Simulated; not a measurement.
# Si8Ni5: relaxing cell and atoms, part 2 of 2

Aim: for Si8Ni5, 2 runs in a chain (relaxing cell and atoms).

DFT PBE, scalar-relativistic, plane waves, PAW. The steps go on from the part before.

## (3) Relaxing cell and atoms

It takes the final geometry of step 2: the cell is strained.

Contents of input.yaml:

```yaml
crystal:
  lattice:
    - [5.5633056267, 0.0, 0.0]
    - [0.0, 5.5633056267, 0.0]
    - [0.0, 0.0, 5.486037493]
  atoms:
    - { symbol: Ni, position: [0.0, 0.0, 0.0] }
    - { symbol: Ni, position: [0.0, 0.5, 0.5] }
    - { symbol: Ni, position: [0.5, 0.0, 0.5] }
    - { symbol: Ni, position: [0.5, 0.5, 0.0] }
    - { symbol: Si, position: [0.2427560674, 0.2572439326, 0.2572439326] }
    - { symbol: Si, position: [0.7572439326, 0.7427560674, 0.7427560674] }
    - { symbol: Si, position: [0.2427560674, 0.7427560674, 0.7427560674] }
    - { symbol: Si, position: [0.7572439326, 0.2572439326, 0.2572439326] }
    - { symbol: Si, position: [0.7572439326, 0.2572439326, 0.7427560674] }
    - { symbol: Si, position: [0.2427560674, 0.7427560674, 0.2572439326] }
    - { symbol: Si, position: [0.7572439326, 0.7427560674, 0.2572439326] }
    - { symbol: Si, position: [0.2427560674, 0.2572439326, 0.7427560674] }
    - { symbol: Ni, position: [0.5, 0.0, 0.0] }
scf:
  occupations: { method: methfessel_paxton, width: 0.1 }
output:
  forces: true
  stress: true
  eigenvalues: true
kpoints:
  mp_grid: { grid: [6, 6, 6] }
hamiltonian:
  xc: pbe
relax:
  f_tol: 0.01
  adjacent_minimum: "off"
  cell: { stress_tol: 0.05, fix: [a, b, angles] }
```

Command:

```bash
dft run input.yaml --threads 4 --pin off --max-ram 10240MiB --backend cpu --events-out ev --progress --plain --runs-dir out
```

Standard output:

```text
Warning: RAYON_NUM_THREADS=4 ignored (pool sized by the plan → 4); use --threads N
Engine: dft, x86_64-unknown-linux-gnu
Pseudopotentials: kind: paw
Pseudopotential: Ni, paw, valence charge 18, recommended cutoff 420 eV (normal), Ni.paw
Pseudopotential: Si, paw, valence charge 4, recommended cutoff 420 eV (normal), Si.paw
Functional definition: PBE
  parameter kappa = 0.804
  parameter beta = 0.06672455060314922
  exchange = pbe_x(kappa = kappa, mu = beta*pi^2/3)
  correlation = pbe_c(beta = beta)
Crystal: 13 atoms, lattice volume = 169.795 Å³
Basis set: ecut = 420 eV, 3327 PW (Γ), exchange–correlation on 80×80×80 points (8 copies of the dense FFT grid, shifted against one another)
Bands: 74, of which v1, the nominal top of the filled ones, is band 61 counted from 1 (60 counted from 0)
Symmetry: 16 space group operations
Space group: P4/mmm (ITA 123), of the structure as read, at distance tolerance 5.5e-5 Å
k-points: 40 of 216
Non-local potential: Ni, projectors of the file, l = 0: 3, l = 1: 2, l = 2: 3, l = 3: 1
Non-local potential: Si, projectors of the file, l = 0: 2, l = 1: 2, l = 2: 2
PAW form: soft (Blöchl's): semilocal exchange-correlation on the pseudo side does not see the compensation charge
PAW one-centre angular grid: Ni, 590 points (default); XC on 64 Gauss nodes
PAW one-centre angular grid: Si, 110 points (default); XC on 64 Gauss nodes
Initial density: superposition of atomic densities (neutral atoms: chi_scale 0, normalization atom), corrected by the library's trained network
Initial wavefunctions: pseudopotential atomic-orbital guess
Functional: x = pbe(κ = 0.804, μ = 0.2195149727645171), c = pbe(β = 0.06672455060314922)
SCF iter   1: F=—  HF=-34288.689317 eV  |F-HF|=—  |Δ(HF+E_count)|=         —  Δρ=8.91e-3  dr2=1.09e-1  ethr=1.77e-3  ⟨swp⟩=10.2  Hψ=13544  notcnv=0  defer=5
preconditioner: auto → Kerker (q_TF=auto, 2.582 Å⁻¹)  [metal: Δε(μ)=0.024 eV  Ē_g=6.879 eV  σ=0.100 eV  W_gap=0.19  n_scr=56 (ndim 8)  ℏωp=25.8 eV  f_vac=0.001  D(μ)=3.48/eV (n_scr^D=18)]
SCF iter   2: F=—  HF=-34288.680695 eV  |F-HF|=—  |Δ(HF+E_count)|=   8.62e-3  S|Δr|=    0.00e0  Δρ=3.81e-3  dr2=3.24e-2  ethr=8.96e-5  ⟨swp⟩=1.2  Hψ=3459  notcnv=0  defer=15
SCF iter   3: F=—  HF=-34288.676633 eV  |F-HF|=—  |Δ(HF+E_count)|=   4.06e-3  S|Δr|=    0.00e0  Δρ=1.43e-3  dr2=5.78e-3  ethr=2.66e-5  ⟨swp⟩=2.0  Hψ=3742  notcnv=0  defer=15
SCF iter   4: F=—  HF=-34288.676046 eV  |F-HF|=—  |Δ(HF+E_count)|=   5.86e-4  S|Δr|=    0.00e0  Δρ=3.28e-4  dr2=6.91e-4  ethr=4.74e-6  ⟨swp⟩=2.2  Hψ=3867  notcnv=0  defer=15
SCF iter   5: F=—  HF=-34288.675957 eV  |F-HF|=—  |Δ(HF+E_count)|=   8.94e-5  S|Δr|=    0.00e0  Δρ=2.20e-4  dr2=8.65e-5  ethr=5.66e-7  ⟨swp⟩=2.0  Hψ=4222  notcnv=0  defer=15
SCF iter   6: F=—  HF=-34288.676015 eV  |F-HF|=—  |Δ(HF+E_count)|=   5.80e-5  S|Δr|=    0.00e0  Δρ=9.48e-5  dr2=1.15e-5  ethr=7.09e-8  ⟨swp⟩=2.0  Hψ=4422  notcnv=0  defer=15
SCF iter   7: F=—  HF=-34288.676015 eV  |F-HF|=—  |Δ(HF+E_count)|=   2.54e-7  S|Δr|=    0.00e0  Δρ=1.53e-5  dr2=5.06e-7  ethr=9.43e-9  ⟨swp⟩=2.0  Hψ=3908  notcnv=0  defer=18
SCF iter   8: F=—  HF=-34288.676015 eV  |F-HF|=—  |Δ(HF+E_count)|=   2.16e-8  S|Δr|=    0.00e0  Δρ=8.82e-6  dr2=1.20e-7  ethr=8.20e-11  ⟨swp⟩=10.8  Hψ=14345  notcnv=0
SCF iter   9: F=-34288.676015 eV  HF=-34288.676015 eV  |F-HF|=2.94e-8  |Δ(HF+E_count)|=   3.38e-9  S|Δr|=    0.00e0  Δρ=5.31e-6  dr2=4.17e-8  ethr=8.20e-11  ⟨swp⟩=4.2  Hψ=10557  notcnv=0
SCF 1 converged in 9 iterations: F = -34288.676015 eV  dr2 = 4.17e-8
relax step   1: F+E_penalty+E_count = -34288.67601473 eV  Δ(F+E_penalty+E_count) = +0.000e0 eV  max|allowed force component| = 1.793e-2 eV/Å  Δτ_max = 0.0000 Å  P = -1.455 GPa  Ω = 169.795 Å³  fix = [a, b, alpha, beta, gamma]  reactions: a -1.821, b -1.821 GPa  (9 SCF iters, dr2 threshold 1.00e-7 eV, accepted)
Crystal: 13 atoms, lattice volume = 169.489 Å³
Basis set: ecut = 420 eV, 3319 PW (Γ), exchange–correlation on 80×80×80 points (8 copies of the dense FFT grid, shifted against one another)
Initial density: handed on by an earlier stage of this run
Initial wavefunctions: those handed on with the density
iter 1 solved again at ethr=8.18e-8 eV; its pass at ethr=3.10e-3 eV (dr2=9.99e-5 eV) is discarded
SCF iter   1: F=—  HF=-34288.677124 eV  |F-HF|=—  |Δ(HF+E_count)|=         —  Δρ=2.69e-4  dr2=8.87e-5  ethr=8.18e-8  ⟨swp⟩=2.9  Hψ=13751  notcnv=0
preconditioner: auto → Kerker (q_TF=auto, 2.583 Å⁻¹)  [metal: Δε(μ)=0.025 eV  Ē_g=6.906 eV  σ=0.100 eV  W_gap=0.21  n_scr=56 (ndim 8)  ℏωp=25.8 eV  f_vac=0.001  D(μ)=3.83/eV (n_scr^D=26)]
SCF iter   2: F=—  HF=-34288.677193 eV  |F-HF|=—  |Δ(HF+E_count)|=   6.92e-5  S|Δr|=    0.00e0  Δρ=1.11e-4  dr2=2.52e-5  ethr=7.27e-8  ⟨swp⟩=1.1  Hψ=2964  notcnv=0
SCF iter   3: F=—  HF=-34288.677188 eV  |F-HF|=—  |Δ(HF+E_count)|=   4.51e-6  S|Δr|=    0.00e0  Δρ=4.70e-5  dr2=5.56e-6  ethr=2.07e-8  ⟨swp⟩=1.0  Hψ=2961  notcnv=0
SCF iter   4: F=-34288.677187 eV  HF=-34288.677187 eV  |F-HF|=8.94e-7  |Δ(HF+E_count)|=   8.03e-7  S|Δr|=    0.00e0  Δρ=2.54e-5  dr2=1.19e-6  ethr=1.07e-9  ⟨swp⟩=4.0  Hψ=12472  notcnv=0
SCF 2 converged in 4 iterations: F = -34288.677187 eV  dr2 = 1.19e-6
relax step   2: F+E_penalty+E_count = -34288.67718652 eV  Δ(F+E_penalty+E_count) = -1.172e-3 eV  max|allowed force component| = 7.551e-3 eV/Å  Δτ_max = 0.0008 Å  P = -1.179 GPa  Ω = 169.489 Å³  energy of the carried Pulay correction = +7.661e-5 eV  fix = [a, b, alpha, beta, gamma]  reactions: a -1.600, b -1.600 GPa  (4 SCF iters, dr2 threshold 1.30e-6 eV, accepted)
Crystal: 13 atoms, lattice volume = 169.217 Å³
iter 1 solved again at ethr=6.82e-8 eV; its pass at ethr=3.10e-3 eV (dr2=8.32e-5 eV) is discarded
SCF iter   1: F=—  HF=-34288.677497 eV  |F-HF|=—  |Δ(HF+E_count)|=         —  Δρ=2.32e-4  dr2=7.39e-5  ethr=6.82e-8  ⟨swp⟩=2.8  Hψ=13551  notcnv=0
preconditioner: auto → Kerker (q_TF=auto, 2.584 Å⁻¹)  [metal: Δε(μ)=0.025 eV  Ē_g=6.916 eV  σ=0.100 eV  W_gap=0.21  n_scr=56 (ndim 8)  ℏωp=25.8 eV  f_vac=0.001  D(μ)=3.91/eV (n_scr^D=26)]
SCF iter   2: F=—  HF=-34288.677570 eV  |F-HF|=—  |Δ(HF+E_count)|=   7.21e-5  S|Δr|=    0.00e0  Δρ=1.01e-4  dr2=2.37e-5  ethr=6.06e-8  ⟨swp⟩=1.0  Hψ=2960  notcnv=0
SCF iter   3: F=—  HF=-34288.677566 eV  |F-HF|=—  |Δ(HF+E_count)|=   3.83e-6  S|Δr|=    0.00e0  Δρ=4.66e-5  dr2=5.23e-6  ethr=1.94e-8  ⟨swp⟩=1.0  Hψ=2961  notcnv=0
SCF iter   4: F=—  HF=-34288.677565 eV  |F-HF|=—  |Δ(HF+E_count)|=   5.97e-7  S|Δr|=    0.00e0  Δρ=2.46e-5  dr2=1.09e-6  ethr=4.29e-9  ⟨swp⟩=2.0  Hψ=4232  notcnv=0
SCF iter   5: F=-34288.677565 eV  HF=-34288.677565 eV  |F-HF|=7.72e-8  |Δ(HF+E_count)|=   3.03e-9  S|Δr|=    0.00e0  Δρ=9.64e-6  dr2=1.27e-7  ethr=2.36e-10  ⟨swp⟩=5.4  Hψ=11596  notcnv=0
SCF 3 converged in 5 iterations: F = -34288.677565 eV  dr2 = 1.27e-7
relax step   3: F+E_penalty+E_count = -34288.67756507 eV  Δ(F+E_penalty+E_count) = -3.785e-4 eV  max|allowed force component| = 4.300e-4 eV/Å  Δτ_max = 0.0006 Å  P = -0.938 GPa  Ω = 169.217 Å³  energy of the carried Pulay correction = +1.448e-4 eV  fix = [a, b, alpha, beta, gamma]  reactions: a -1.406, b -1.406 GPa  (5 SCF iters, dr2 threshold 2.87e-7 eV, accepted)
Initial wavefunctions: pseudopotential atomic-orbital guess (no wavefunctions were taken with the density)
iter 1 solved again at ethr=4.18e-6 eV; its pass at ethr=3.10e-3 eV (dr2=5.09e-3 eV) is discarded
SCF iter   1: F=—  HF=-34288.677343 eV  |F-HF|=—  |Δ(HF+E_count)|=         —  Δρ=1.02e-5  dr2=1.27e-7  ethr=4.18e-6  ⟨swp⟩=2.5  Hψ=19594  notcnv=0
eigensolver tolerance schedule: the retry pair's looser diagonalisation over-reported the residual by 40061.50 of it (diagonalisation noise at an unbounded share of the residual, at the tolerance the schedule requests for it); recorded, not acted on — ethr = c·dr2/N_el stays at c = 1.0e-1
preconditioner: auto → Kerker (q_TF=auto, 2.584 Å⁻¹)  [metal: Δε(μ)=0.025 eV  Ē_g=6.916 eV  σ=0.100 eV  W_gap=0.21  n_scr=56 (ndim 8)  ℏωp=25.8 eV  f_vac=0.001  D(μ)=3.90/eV (n_scr^D=26)]
SCF iter   2: F=—  HF=-34288.677425 eV  |F-HF|=—  |Δ(HF+E_count)|=   8.24e-5  S|Δr|=    0.00e0  Δρ=5.41e-6  dr2=4.93e-8  ethr=1.04e-10  ⟨swp⟩=3.7  Hψ=8115  notcnv=0
SCF iter   3: F=—  HF=-34288.677425 eV  |F-HF|=—  |Δ(HF+E_count)|=   9.11e-9  S|Δr|=    0.00e0  Δρ=2.25e-6  dr2=1.24e-8  ethr=4.04e-11  ⟨swp⟩=2.4  Hψ=4104  notcnv=0
SCF iter   4: F=—  HF=-34288.677425 eV  |F-HF|=—  |Δ(HF+E_count)|=   3.40e-9  S|Δr|=    0.00e0  Δρ=1.65e-6  dr2=5.53e-9  ethr=1.02e-11  ⟨swp⟩=2.0  Hψ=4213  notcnv=0
SCF iter   5: F=—  HF=-34288.677425 eV  |F-HF|=—  |Δ(HF+E_count)|=  6.69e-10  S|Δr|=    0.00e0  Δρ=8.83e-7  dr2=1.90e-9  ethr=4.53e-12  ⟨swp⟩=2.0  Hψ=3613  notcnv=0
SCF iter   6: F=-34288.677425 eV  HF=-34288.677425 eV  |F-HF|=4.37e-11  |Δ(HF+E_count)|=  4.37e-10  S|Δr|=    0.00e0  Δρ=2.39e-7  dr2=7.64e-11  ethr=1.00e-12  ⟨swp⟩=4.4  Hψ=13612  notcnv=0
SCF 4 converged in 6 iterations: F = -34288.677425 eV  dr2 = 7.64e-11
relax step   4: F+E_penalty+E_count = -34288.67742527 eV  Δ(F+E_penalty+E_count) = +1.398e-4 eV  max|allowed force component| = 4.273e-4 eV/Å  Δτ_max = 0.0000 Å  P = -0.938 GPa  Ω = 169.217 Å³  fix = [a, b, alpha, beta, gamma]  reactions: a -1.405, b -1.405 GPa  stress off target by 3.47e-3 GPa on what of the cell is left free  SCF on the basis re-selected at this cell (its energy is not comparable with the rows above)  (6 SCF iters)
basis re-selected at this cell: Δ(F+E_penalty+E_count) = +1.398e-4 eV, ΔP = +0.000 GPa vs the last step (what re-selecting the basis moved, of the pressure what is left beyond the Pulay correction that the steps carried, after the strain that the cell walked since its last selection, with what the two solves' SCF thresholds leave and, on support functions, any second-order correction that the steps lacked; it is no measure of the basis error at this ecutwfc). This SCF's stress stands 3.47e-3 GPa from its target on what of the cell is left free (relax.cell.stress_tol is 5.00e-2 GPa) and its largest allowed force component is 4.27e-4 eV/Å (relax.f_tol is 1.00e-2 eV/Å): within both
SCF converged after 6 iterations
Stability not checked: this state was not tested for a lower state beside it, because cold or Methfessel-Paxton smearing, or corrected tetrahedra, fill the levels in a way that the test cannot read (fill_not_monotonic; see scf.lower_state_search)
Free energy (F): -34288.677425 eV
Harris-Foulkes:  -34288.677425 eV  (|F-HF|=4.37e-11)
Internal energy: -34288.679008 eV  (E = F + TS)
E sigma→0 (E₀):  -34288.677821 eV
Entropy (-TS):   0.001582 eV (0.122 meV/atom)
Fermi energy:    13.652189 eV
--- Per-component energies (eV) ---
  E_band       = -1696.494831
  E_kinetic    = 1762.391805
  E_local      = -24610.758976  (includes V_loc(G=0)·N_el)
  E_nonlocal   = 3372.424181
  E_hartree    = 10683.363105
  E_xc         = -878.443905
  E_vxc        = -938.685795  (∫ρ·V_xc dr)
  E_paw        = -12250.583383  (= ΣΔE_a)
  E_vpaw       = -2648.595080  (= ΣTr[D̂ρ^β])
  E_aug_tail   = 0.002527  (compensation charges beyond the density's cutoff)
  E_ewald      = -12367.074362
  E_smearing   = 0.001582  (= −TS)
  E_closure    = -0.000000  (closes the sum)
  Σ components = -34288.677425   (vs F -34288.677425, Δ=0.00e0)
--- Forces (eV/Å), atoms counted from 1 ---
  atom   1  Ni     0.00000000    -0.00000000     0.00000000
  atom   2  Ni     0.00000000     0.00000000     0.00000000
  atom   3  Ni     0.00000000    -0.00000000     0.00000000
  atom   4  Ni    -0.00000000     0.00000000     0.00000000
  atom   5  Si     0.00042728    -0.00042728    -0.00033367
  atom   6  Si    -0.00042728     0.00042728     0.00033367
  atom   7  Si     0.00042728     0.00042728     0.00033367
  atom   8  Si    -0.00042728    -0.00042728    -0.00033367
  atom   9  Si    -0.00042728    -0.00042728     0.00033367
  atom  10  Si     0.00042728     0.00042728    -0.00033367
  atom  11  Si    -0.00042728     0.00042728    -0.00033367
  atom  12  Si     0.00042728    -0.00042728     0.00033367
  atom  13  Ni     0.00000000     0.00000000     0.00000000
  max |Σ_I F_I| component: 1.73e-17 eV/Å
--- Stress (GPa, compression-positive) ---
       -1.405220       0.000000       0.000000
        0.000000      -1.405220       0.000000
        0.000000       0.000000      -0.003473
  P = ⅓ Tr σ = -0.9380 GPa (-9.380 kbar)
--- Band table (eV; the first three rows and the last of 40) ---
  k-point 0: bands = ["-90.7516", "-90.6480", "-90.6480", "-90.6211", "-90.1867", "-51.1659", "-51.1659", "-51.1589", "-51.0667", "-51.0667", "-51.0441", "-51.0441", "-51.0402", "-51.0351", "-51.0351", "-51.0139", "-51.0139", "-50.6271", "-50.6271", "-50.6087", "-0.0724", "3.6564", "3.6564", "3.8917", "5.0753", "5.7752", "5.7885", "5.9956", "6.1848", "6.1848", "8.3696", "8.4256", "8.4256", "8.6395", "8.6395", "8.8097", "9.1805", "9.1805", "9.3628", "9.6067", "9.6078", "10.2308", "10.2337", "10.2721", "10.2721", "10.4002", "10.4669", "10.4669", "10.5082", "10.5438", "10.6141", "10.6221", "10.8981", "11.2110", "11.2696", "11.2696", "12.2112", "12.2845", "12.5053", "13.2489", "13.3451", "13.3451", "14.3428", "15.0824", "15.1340", "15.3692", "15.5045", "15.5045", "15.5753", "15.5753", "15.6542", "17.4279", "17.4279", "17.9908"]
  k-point 1: bands = ["-90.7516", "-90.6480", "-90.6480", "-90.6211", "-90.1867", "-51.1659", "-51.1659", "-51.1589", "-51.0667", "-51.0667", "-51.0441", "-51.0441", "-51.0399", "-51.0351", "-51.0351", "-51.0139", "-51.0139", "-50.6271", "-50.6271", "-50.6089", "0.0624", "3.0995", "3.7623", "3.7623", "5.3827", "5.8629", "5.8629", "5.8974", "6.1018", "6.5643", "8.1123", "8.2403", "8.4212", "8.4212", "8.6506", "8.7019", "8.7019", "9.3499", "9.3499", "9.6780", "9.8594", "10.2277", "10.3275", "10.3275", "10.4008", "10.4597", "10.5600", "10.5696", "10.5696", "10.5759", "10.6845", "10.7411", "11.0127", "11.2068", "11.2629", "11.2629", "12.2109", "12.2521", "12.6548", "13.2821", "13.5313", "13.5313", "14.2569", "14.2569", "14.5485", "15.1647", "15.4349", "15.5446", "15.6476", "16.8308", "17.0106", "17.0106", "17.6753", "17.6753"]
  k-point 2: bands = ["-90.7516", "-90.6480", "-90.6480", "-90.6211", "-90.1867", "-51.1659", "-51.1659", "-51.1589", "-51.0667", "-51.0667", "-51.0441", "-51.0441", "-51.0394", "-51.0351", "-51.0351", "-51.0139", "-51.0139", "-50.6272", "-50.6272", "-50.6095", "0.4643", "2.0241", "4.0740", "4.0740", "5.2172", "5.2172", "5.8170", "6.2517", "6.4099", "7.3104", "7.5434", "7.7512", "7.9923", "8.4423", "8.4423", "8.6600", "8.6600", "9.6642", "9.7664", "9.7664", "9.9510", "10.2269", "10.2922", "10.2922", "10.4021", "10.4938", "10.5603", "10.6382", "10.7643", "10.8790", "10.8790", "11.0455", "11.1988", "11.3181", "11.3713", "11.3713", "12.1617", "12.2104", "12.8441", "12.9451", "12.9451", "13.3677", "13.9898", "14.4903", "14.4903", "14.8411", "15.7041", "16.4493", "16.5209", "16.7235", "17.4795", "17.4795", "17.8961", "17.8961"]
  k-point 39: bands = ["-90.7516", "-90.6480", "-90.6480", "-90.6211", "-90.1867", "-51.1659", "-51.1659", "-51.1589", "-51.0662", "-51.0658", "-51.0442", "-51.0439", "-51.0391", "-51.0351", "-51.0351", "-51.0139", "-51.0139", "-50.6279", "-50.6279", "-50.6098", "2.8283", "3.1845", "3.1845", "3.1958", "3.2307", "3.5903", "3.5993", "3.5993", "8.8630", "8.8630", "8.8746", "9.0160", "9.0714", "9.3144", "9.3353", "9.3353", "9.8120", "9.8311", "9.8311", "9.9365", "9.9840", "10.0600", "10.1829", "10.1829", "10.1843", "10.5158", "10.5190", "10.5505", "10.5508", "10.5508", "10.6948", "10.6948", "10.7153", "11.9569", "12.0534", "12.0534", "12.9585", "12.9585", "13.0692", "13.8833", "13.9182", "14.6368", "14.7744", "14.7744", "14.8493", "15.0011", "15.0080", "15.2667", "15.2940", "15.2940", "15.3055", "15.3708", "15.3708", "15.3736"]
--- Relaxed structure (3 steps of the walk, 3 accepted, 1 SCFs on fresh bases) ---
  F+E_penalty+E_count = -34288.67742527 eV   max|allowed force component| = 4.273e-4 eV/Å   (the final SCF, on the basis selected at the relaxed cell)
  cell:  # Å, volume = 169.2168 Å³
    - [5.5633056267, 0.0, 0.0]
    - [0.0, 5.5633056267, 0.0]
    - [0.0, 0.0, 5.467358798666212]
  atoms:
    - { symbol: Ni, position: [-2.7924644775776027e-35, 4.6847241499963455e-23, -6.0809039107505466e-21] }
    - { symbol: Ni, position: [3.448321751972342e-36, 0.5, 0.5] }
    - { symbol: Ni, position: [0.5, 4.684724149995967e-23, 0.5] }
    - { symbol: Ni, position: [0.5, 0.5, -6.0809039107505466e-21] }
    - { symbol: Si, position: [0.24275499217641566, 0.25724500782358434, 0.25699494120785893] }
    - { symbol: Si, position: [0.7572450078235843, 0.7427549921764157, 0.7430050587921411] }
    - { symbol: Si, position: [0.24275499217641566, 0.7427549921764157, 0.7430050587921411] }
    - { symbol: Si, position: [0.7572450078235843, 0.25724500782358434, 0.25699494120785893] }
    - { symbol: Si, position: [0.7572450078235843, 0.25724500782358434, 0.7430050587921411] }
    - { symbol: Si, position: [0.24275499217641566, 0.7427549921764157, 0.25699494120785893] }
    - { symbol: Si, position: [0.7572450078235843, 0.7427549921764157, 0.25699494120785893] }
    - { symbol: Si, position: [0.24275499217641566, 0.25724500782358434, 0.7430050587921411] }
    - { symbol: Ni, position: [0.5, 4.6847241499956426e-23, -6.0809039107505466e-21] }
```

Wall time 16 s (4 threads of AMD EPYC 9R45 (Zen 5), shared host); peak memory 0.9 GiB.

Step by step:

```
step  energy from step 1 (eV/cell)  largest force component (eV/Å)  pressure (GPa)  volume (Å³)
   1                        0.0000                          0.0179           -1.45       169.79
   2                       -0.0012                          0.0076           -1.18       169.49
   3                       -0.0016                          0.0004           -0.94       169.22
   4                       -0.0014                          0.0004           -0.94       169.22
```

Step 1 is the start. Step 4 repeats the geometry before it on a plane-wave basis chosen anew for that cell, so its energy need not be comparable with the rows above.

|  | before | after | change |
| --- | --- | --- | --- |
| a (Å) | 5.563 | 5.563 | 0.0 % |
| b (Å) | 5.563 | 5.563 | 0.0 % |
| c (Å) | 5.486 | 5.467 | -0.3 % |
| volume (Å³/atom) | 13.06 | 13.02 | -0.3 % |
| shortest distance (Å) | 2.328 | 2.327 | -0.1 % |
| space group (0.01 Å) | P4/mmm | P4/mmm | same |

The run keeps the 16 symmetry operations of the start, so it could not have lowered the symmetry.

## (4) Results

The summary covers parts 1 to 2.

```
step  volume (Å³/atom)  pressure (GPa)  energy above the lowest (meV/atom)  gap on the mesh (eV)  time
   2             12.93             0.0                                 0.0                  0.00  15 s
   3             13.02            -0.9                                 0.9                  0.00  16 s
```

| quantity | value |
| --- | --- |
| relaxed cell, step 2 | a = 5.519 Å, b = 5.519 Å, c = 5.519 Å, α = 90.00°, β = 90.00°, γ = 90.00° |

**Reading.** Spin polarisation is off in the runs that give these values; a magnetic solution could lie lower.
